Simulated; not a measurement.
**InAg2B2: a trial structure relaxed**

Aim: relax a trial structure of InAg2B2 and see where it ends.

Computed with an electronic-structure code (DFT PBE, scalar-relativistic, plane waves, PAW, unless a step's input says otherwise).

### 1 Starting point

Symmetry: I4/mmm, No. 139, tetragonal system. Conventional cell: a = 3.473 Å, b = 3.473 Å, c = 12.184 Å, α = 90.00°, β = 90.00°, γ = 90.00°. In (site symmetry 4/mmm) has 8 Ag at 3.03 Å and 4 In at 3.47 Å as nearest neighbours. Ag (site symmetry 4mm) is surrounded by 4 B at 2.15 Å. B (site symmetry -4m2) is surrounded by 4 Ag at 2.15 Å.

As a file:

```
CELL_PARAMETERS angstrom
-1.73671 1.73671 6.09217
1.73671 -1.73671 6.09217
1.73671 1.73671 -6.09217
ATOMIC_POSITIONS crystal
In 0.00000 0.00000 0.00000
Ag 0.35370 0.35370 0.00000
Ag 0.64630 0.64630 0.00000
B 0.75000 0.25000 0.50000
B 0.25000 0.75000 0.50000
```

A structure generator made this guess: species swapped into a database cell of TlCo2Se2 (I4/mmm, No. 139), with In on the Tl sites, B on the Co sites and Ag on the Se sites. The dimensions are guesses.

### 2 Probe: one point on a coarse mesh

input.yaml reads:

```yaml
crystal:
  lattice:
    - [-1.73671002, 1.73671002, 6.09217424]
    - [1.73671002, -1.73671002, 6.09217424]
    - [1.73671002, 1.73671002, -6.09217424]
  atoms:
    - { symbol: In, position: [0.0, 0.0, 0.0] }
    - { symbol: Ag, position: [0.35370001, 0.35370001, 0.0] }
    - { symbol: Ag, position: [0.64629999, 0.64629999, 0.0] }
    - { symbol: B, position: [0.75, 0.25, 0.5] }
    - { symbol: B, position: [0.25, 0.75, 0.5] }
basis:
  ecutwfc: 420
kpoints:
  mp_grid: { grid: [8, 8, 8] }
hamiltonian:
  xc: pbe
scf:
  occupations: { method: gaussian, width: 0.1 }
  lower_state_search: "off"
output:
  forces: true
  stress: true
  eigenvalues: true
```

Started as:

```bash
dft run input.yaml --threads 1 --pin off --max-ram 2560MiB --backend cpu --events-out ev --progress --plain --runs-dir out
```

What it wrote, shortened:

```text
Warning: RAYON_NUM_THREADS=1 ignored (pool sized by the plan → 1); use --threads N
[...]
Pseudopotentials: kind: paw
Pseudopotential: In, paw, valence charge 13, recommended cutoff 420 eV (normal), In.paw
Pseudopotential: Ag, paw, valence charge 19, recommended cutoff 420 eV (normal), Ag.paw
Pseudopotential: B, paw, valence charge 3, recommended cutoff 420 eV (normal), B.paw
Functional definition: PBE
[...]
Crystal: 5 atoms, lattice volume = 73.500 Å³
Basis set: ecut = 420 eV, 1405 PW (Γ), FFT grids on a1+a3, a2+a3, a3, exchange–correlation on 48×48×90 points (8 copies of the dense FFT grid, shifted against one another)
Bands: 35, of which v1, the nominal top of the filled ones, is band 29 counted from 1 (28 counted from 0)
[...]
SCF converged after 7 iterations
Free energy (F): -21085.550196 eV
[...]
E sigma→0 (E₀):  -21085.546409 eV
Entropy (-TS):   -0.007575 eV (-1.515 meV/atom)
Fermi energy:    14.308312 eV
[...]
--- Forces (eV/Å), atoms counted from 1 ---
  atom   1  In     0.00000000     0.00000000     0.00000000
  atom   2  Ag    -0.00000000    -0.00000000     2.02382818
  atom   3  Ag     0.00000000     0.00000000    -2.02382818
  atom   4  B      0.00000000    -0.00000000    -0.00000000
  atom   5  B     -0.00000000     0.00000000     0.00000000
[...]
--- Stress (GPa, compression-positive) ---
        8.290146      -0.000000      -0.000000
       -0.000000       8.290146       0.000000
       -0.000000       0.000000      14.954304
  P = ⅓ Tr σ = 10.5115 GPa (105.115 kbar)
--- Band table (eV; the first three rows and the last of 59) ---
[...]
```

It took 7.8 s on 1 thread of Intel Xeon at 2.70GHz, shared host; peak memory 0.44 GiB.

Read-out: pressure 10.5 GPa, largest force 2.02 eV/Å, gap on this mesh none (metal). A guess like this is first relaxed loosely on the coarse mesh.

(Continued in part 2 of 4.)
